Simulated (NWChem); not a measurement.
C₂H₇AlO; SMILES [CH3][Al]([CH3])[OH]

```xyz
11

Al     0.0480    -0.0045     0.0005
C     -0.9966    -1.6505    -0.0004
H     -0.3509    -2.5415    -0.0367
H     -1.6840    -1.6945    -0.8622
H     -1.6263    -1.7274     0.9025
C     -0.7557     1.7818     0.0002
H     -1.3599     1.9356    -0.9110
H     -0.0228     2.6025     0.0521
H     -1.4486     1.9002     0.8511
O      1.7484    -0.2125    -0.0005
H      2.3942     0.4954     0.0029
```
Atoms are numbered in this order, from 1.

Computed with NWChem. Pople sets run with spherical d functions. The geometry was optimised at PBE0/def2-SVP. Level PBE/6-31G*: single points from the atomic guess with DIIS by default; each run changes one setting, and all converged runs end within 0.3 mHa of each other. cgmin counts macro-iterations, each dearer than a DIIS step.

```
setting                                  SCF iterations
---------------------------------------  --------------
defaults                                             10
no level shifting                                    10
core-Hamiltonian guess                               13
quadratically convergent solver (cgmin)               6
DIIS on 3 Fock matrices                              10
level shift of 0.5 Ha throughout                     15
```
